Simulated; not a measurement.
# CH6AlBrSi: atomisation energy

How much energy holds CH6AlBrSi together? Wanted for CH6AlBrSi: an atomisation energy. SMILES: [SiH3][CH2][AlH][Br].

All numbers are computed with an electronic-structure code, driven from Python. Level of theory: CAM-B3LYP/6-31G*.

### 1 The system

Bond lengths: Si1–C2 1.856 Å, C2–Al3 1.979 Å, Al3–Br4 2.433 Å, Si1–H5 1.519 Å, Si1–H6 1.491 Å, Si1–H7 1.441 Å, C2–H8 1.078 Å, C2–H9 1.107 Å, Al3–H10 1.584 Å. Angles (14 of 15 angles, heavy atoms first): Si1–C2–Al3 109.3°, C2–Al3–Br4 120.6°, Si1–C2–H8 111.4°, Si1–C2–H9 105.6°, Al3–C2–H8 107.1°, Al3–C2–H9 111.1°, C2–Si1–H5 107.4°, C2–Si1–H6 109.2°, C2–Si1–H7 113.0°, C2–Al3–H10 120.6°, Br4–Al3–H10 118.6°, H8–C2–H9 112.5°, H5–Si1–H6 105.5°, H5–Si1–H7 109.8°.

The script holds or builds the structure itself.

### 2 The script

run_tae.py

```python
# -*- coding: utf-8 -*-
'''Energy to split CH6AlBrSi into its atoms.'''

from collections import Counter

import dft as az
from ase import Atoms


def single_point(molecule, charge=0, unpaired=0):
    calc = (
        molecule.calculation()
        .basis(gaussian='6-31G*')
        .functional('cam_b3lyp')
    )
    if charge:
        calc = calc.charge(charge)
    if unpaired:
        calc = calc.spin('collinear', total=unpaired)
    report = calc.run(threads=1).report
    if report['published_state_doubts']:
        print('  doubts:', report['published_state_doubts'])
    return report['free_energy_ev']


def main():
    atoms = Atoms(['Si', 'C', 'Al', 'Br', 'H', 'H', 'H', 'H', 'H', 'H'], positions=[
        (-0.3517, 0.6244, 1.2698),
        (-0.6259, -0.5431, -0.1471),
        (0.7978, -0.2788, -1.4962),
        (2.3992, -2.0481, -1.9676),
        (-0.4548, 2.0366, 0.7204),
        (-1.4754, 0.4907, 2.2405),
        (0.9274, 0.4423, 1.9086),
        (-1.5667, -0.3513, -0.6373),
        (-0.5757, -1.5591, 0.2905),
        (1.009, 1.1352, -2.1786),
    ])
    geometry = az.Crystal.molecule_from_ase(atoms)

    # Hund ground states
    unpaired = {'Si': 2, 'C': 2, 'Al': 1, 'Br': 1, 'H': 1}
    counts = Counter(site.symbol for site in geometry.cartesian_sites)
    atom_energy = {s: single_point(az.Crystal.molecule().atom(s, (0, 0, 0)), 0, unpaired[s]) for s in counts}
    whole = single_point(geometry, 0, 0)
    for s, e in atom_energy.items():
        print(f'{s:2s} x{counts[s]}  {e:14.5f} eV')
    print(f'CH6AlBrSi: {whole:.5f} eV')
    split = sum(counts[s] * e for s, e in atom_energy.items()) - whole
    print(f'atomisation energy (no zero-point term): {23.060548 * split:.1f} kcal/mol, {split / sum(counts.values()):.3f} eV an atom')


if __name__ == '__main__':
    main()
```

### 3 What the engine is handed

The engine receives this input (first run):

```yaml
crystal:
  periodic: [false, false, false]
  atoms:
    - { symbol: Si, position_ang: [0.0, 0.0, 0.0] }
basis:
  gaussian:
    orbitals: "6-31G*"
hamiltonian:
  xc: cam_b3lyp
magnetization:
  spin_polarized: true
  initial_magnetization: 2.0
```

### 4 Running it

On the command line:

```sh
$ python run_tae.py
```

Standard output:

```text
Si x1     -7873.78869 eV
C  x1     -1029.23364 eV
Al x1     -6594.63503 eV
Br x1    -70040.40942 eV
H  x6       -13.51936 eV
CH6AlBrSi: -85651.03355 eV
atomisation energy (no zero-point term): 734.5 kcal/mol, 3.185 eV an atom
```

It took 7.3 s on 1 thread of Arm Neoverse V1, shared host; peak memory 0.33 GiB.

### 5 What changed from run to run

The engine's inputs for some of the other runs:

Run 2, against run 1:

```diff
@@ -4 +4 @@
-    - { symbol: Si, position_ang: [0.0, 0.0, 0.0] }
+    - { symbol: C, position_ang: [0.0, 0.0, 0.0] }
```

Run 4, against run 1:

```diff
@@ -4 +4 @@
-    - { symbol: Si, position_ang: [0.0, 0.0, 0.0] }
+    - { symbol: Br, position_ang: [0.0, 0.0, 0.0] }
@@ -12 +12 @@
-  initial_magnetization: 2.0
+  initial_magnetization: 1.0
```

Run 5, against run 1:

```diff
@@ -4 +4 @@
-    - { symbol: Si, position_ang: [0.0, 0.0, 0.0] }
+    - { symbol: H, position_ang: [0.0, 0.0, 0.0] }
@@ -12 +12 @@
-  initial_magnetization: 2.0
+  initial_magnetization: 1.0
```

Lines on the test bed's own set-up are left out of the output.

A comment line of the script is reworded here; the code is as run.

### 6 The runs side by side

One row for each of the 6 runs:

```
run     system  unpaired or total moment  energy (eV)  <S²>  SCF cycles  CPU time (s)
  1         Si                         2   -7873.7887  2.00          11          0.28
  2          C                         2   -1029.2336  2.00          11          0.16
  3         Al                         1   -6594.6350  0.75          11           0.3
  4         Br                         1  -70040.4094  0.75          13          0.64
  5          H                         1     -13.5194  0.75           8          0.08
  6  CH6AlBrSi                   not set  -85651.0336  0.00          16           5.3
```

Totals carry meaning only in balanced differences at one level of theory.

### 7 What came out

| quantity | value |
| --- | --- |
| atomisation energy, no zero point | 734.5 kcal/mol |
| runs compared | 6 |

What this shows: Zero-point motion and spin-orbit terms of the atoms are left out, and both would lower it. 734.5 kcal/mol from the electronic energies, without the zero-point term. Caveats:
- The geometry is a force-field or estimated start, not a minimum of this method, and the basis set is short of its limit. All parts are taken at fixed geometry, without zero-point energy.
- The spin-orbit lowering of heavy atoms is left out.
